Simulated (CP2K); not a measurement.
# AM1 run of C2H7AlO (SMILES CC[O][AlH2])

What is the vertical singlet–triplet gap of C2H7AlO at AM1? 

The results are computed with CP2K 2026.2.

## (1) The system as given

The species is C2H7AlO (11 atoms), meant as a singlet with charge 0. As SMILES, `CC[O][AlH2]`. The coordinates come from a PBE0-D4/def2-TZVP relaxation. This is one conformer, not always the lowest.

Bond lengths: C1–C2 1.512 Å, C2–O3 1.403 Å, O3–Al4 1.687 Å, C1–H5 1.092 Å, C1–H6 1.093 Å, C1–H7 1.093 Å, C2–H8 1.097 Å, C2–H9 1.100 Å, Al4–H10 1.585 Å, Al4–H11 1.577 Å. Some angles: C1–C2–O3 111.0°, C2–O3–Al4 133.7°, C1–C2–H8 109.6°, C1–C2–H9 109.8°, O3–C2–H8 108.4°, O3–C2–H9 111.0°, C2–C1–H5 110.4°, C2–C1–H6 110.6°, C2–C1–H7 110.8°, O3–Al4–H10 118.7°.

## (2) A single-point energy at AM1

File run.inp:

```
&GLOBAL
   PROJECT_NAME run
   RUN_TYPE ENERGY
   PRINT_LEVEL MEDIUM
&END

&FORCE_EVAL
   METHOD Quickstep
   &DFT
      &QS
         METHOD AM1
         EPS_DEFAULT 1.0E-10
         &SE
            &COULOMB
               CUTOFF [angstrom] 50
               RC_RANGE [angstrom] 0
            &END
            &EXCHANGE
               CUTOFF [angstrom] 50
               RC_RANGE [angstrom] 0
            &END
         &END
      &END
      &POISSON
         PERIODIC NONE
         POISSON_SOLVER ANALYTIC
      &END
      &SCF
         SCF_GUESS ATOMIC
         EPS_SCF 1.0E-06
         MAX_SCF 150
         ADDED_MOS 2
         &DIAGONALIZATION
            ALGORITHM STANDARD
         &END
         &MIXING
            METHOD DIRECT_P_MIXING
            ALPHA 0.4
         &END
      &END
      &PRINT
         &MOMENTS
            PERIODIC F
            REFERENCE COM
            MAX_MOMENT 1
         &END
         &MO ON
            ENERGIES T
            OCCUPATION_NUMBERS T
            NDIGITS 6
            &EACH
               QS_SCF 0
            &END
            ADD_LAST NUMERIC
         &END
         &HIRSHFELD OFF
         &END
      &END
   &END
   &SUBSYS
      &CELL
         ABC 16.9 16.6 15.4
         PERIODIC NONE
      &END
      &COORD
         C      6.862400     9.747600     7.828800
         C      8.037400     8.990600     8.405800
         O      8.332600     7.857600     7.633500
         Al     9.661600     7.393600     6.704200
         H      5.989200     9.096100     7.754600
         H      6.606500    10.600700     8.462500
         H      7.094900    10.122200     6.828600
         H      7.799800     8.662100     9.424900
         H      8.909700     9.656200     8.479000
         H     10.910800     8.366500     6.621900
         H      9.554400     5.999300     5.975100
      &END
   &END
&END
```

Command:

```bash
OMP_NUM_THREADS=1 cp2k.psmp -i run.inp > run.out 2>&1
```

Output:

```text
CP2K| version string:                                       CP2K version 2026.2
[...]
 GLOBAL| Method name                                                        CP2K
[...]
 GLOBAL| Run type                                                         ENERGY
[...]
                             - Atoms:                                         11
[...]
                             - Spherical basis functions:                     23
[...]
 Number of electrons:                                                         24
[...]
     1 P_Mix/Diag. 0.40E+00    0.0     0.77940756       -20.1966775987 -2.02E+01
[...]
    17 DIIS/Diag.  0.13E-06    0.0     0.00000027       -26.5675964788 -5.93E-12
  *** SCF run converged in    17 steps ***
  Core-core repulsion energy [eV]:                           1464.37221121870698
  Core Hamiltonian energy [eV]:                             -1131.89522198270447
  Two-electron integral energy [eV]:                        -2110.83611033309808
  Electronic energy [eV]:                                   -2187.31327714925374
  Total energy [eV]:                                         -722.94106593054653
  Atomic reference energy [eV]:                               720.59312388583260
  Heat of formation [kcal/mol]:                               -54.14483411853877
[...]
 SE_DIPOLE| Moment [Debye]          0.03742330      -1.09980158      -0.51848072
 SE_DIPOLE| Derivative [a.u.]       0.00000000       0.00000000       0.00000000
 ENERGY| Total FORCE_EVAL ( QS ) energy [hartree]            -26.567596478793618
[...]
```

Wall time 0.28 s (1 thread of Arm Neoverse V1, shared host).

## (3) The triplet at the same level

File qs.inp:

```
&GLOBAL
  PROJECT qs
  RUN_TYPE ENERGY
  PRINT_LEVEL MEDIUM
&END GLOBAL
&FORCE_EVAL
  METHOD Quickstep
  &DFT
    CHARGE 0
    MULTIPLICITY 3
    LSD T
    &QS
      METHOD AM1
      EPS_DEFAULT 1.0E-10
      &SE
        &COULOMB
          CUTOFF [angstrom] 50
          RC_RANGE [angstrom] 0
        &END COULOMB
        &EXCHANGE
          CUTOFF [angstrom] 50
          RC_RANGE [angstrom] 0
        &END EXCHANGE
      &END SE
    &END QS
    &POISSON
      PERIODIC NONE
      POISSON_SOLVER ANALYTIC
    &END POISSON
    ! self-consistent field
    &SCF
      SCF_GUESS ATOMIC
      EPS_SCF 1.0E-06
      MAX_SCF 30
      &OT ON
        MINIMIZER DIIS
        PRECONDITIONER FULL_ALL
      &END OT
      &OUTER_SCF
        EPS_SCF 1.0E-06
        MAX_SCF 8
      &END OUTER_SCF
    &END SCF
    ! extra output
    &PRINT
      &MOMENTS
        PERIODIC F
        REFERENCE COM
        MAX_MOMENT 1
      &END MOMENTS
      &MO_CUBES
        NLUMO 1
        NHOMO -1
        WRITE_CUBE F
      &END MO_CUBES
      &HIRSHFELD OFF
      &END HIRSHFELD
    &END PRINT
  &END DFT
  &SUBSYS
    ! vacuum box
    &CELL
      ABC [angstrom] 16.9 16.6 15.4
      PERIODIC NONE
    &END CELL
    &COORD
      C      6.862400     9.747600     7.828800
      C      8.037400     8.990600     8.405800
      O      8.332600     7.857600     7.633500
      Al     9.661600     7.393600     6.704200
      H      5.989200     9.096100     7.754600
      H      6.606500    10.600700     8.462500
      H      7.094900    10.122200     6.828600
      H      7.799800     8.662100     9.424900
      H      8.909700     9.656200     8.479000
      H     10.910800     8.366500     6.621900
      H      9.554400     5.999300     5.975100
    &END COORD
  &END SUBSYS
&END FORCE_EVAL
```

Command:

```bash
OMP_NUM_THREADS=1 cp2k.psmp qs.inp > qs.out
```

Output:

```text
CP2K| version string:                                       CP2K version 2026.2
[...]
 GLOBAL| Method name                                                        CP2K
[...]
 GLOBAL| Run type                                                         ENERGY
[...]
                             - Atoms:                                         11
[...]
                             - Spherical basis functions:                     23
[...]
 Number of electrons:                                                         13
[...]
     1 OT DIIS     0.15E+00    0.0     0.17840819       -22.0710128046 -2.21E+01
[...]
    20 OT DIIS     0.15E+00    0.0     0.00000091       -26.4214864663 -2.81E-09
  *** SCF run converged in    20 steps ***
  Core-core repulsion energy [eV]:                           1464.37221121870698
  Core Hamiltonian energy [eV]:                             -1111.07081587944936
  Two-electron integral energy [eV]:                        -2144.53321126830178
  Electronic energy [eV]:                                   -2183.33742151360002
  Total energy [eV]:                                         -718.96521029489338
  Atomic reference energy [eV]:                               720.59312388583260
  Heat of formation [kcal/mol]:                                37.54058220438392
[...]
 SE_DIPOLE| Moment [Debye]          0.61473929      -1.77986546      -1.39848096
 SE_DIPOLE| Derivative [a.u.]       0.00000000       0.00000000       0.00000000
 *** WARNING in qs_scf_post_se.F:140 :: Printing of MO cube files not ***
 *** implemented for Semi-Empirical method.                           ***
 ENERGY| Total FORCE_EVAL ( QS ) energy [hartree]            -26.421486466285188
[...]
```

Run time: 1.7 s. Hardware: 1 thread of Arm Neoverse V1, shared host.

## (4) Results

At AM1:

```
                                        quantity           value
                           singlet: total energy    -26.56760 Eh
                          singlet: dipole moment          1.22 D
                            singlet: HOMO energy       -10.34 eV
                            singlet: LUMO energy        -0.23 eV
                          singlet: HOMO–LUMO gap        10.11 eV
                      singlet: heat of formation  -54.1 kcal/mol
                           triplet: total energy    -26.42149 Eh
                          triplet: dipole moment          2.35 D
                      triplet: heat of formation   37.5 kcal/mol
vertical energy of the triplet above the singlet        3.976 eV
```

At this shape the triplet lies 3.98 eV (92 kcal/mol) above the singlet.
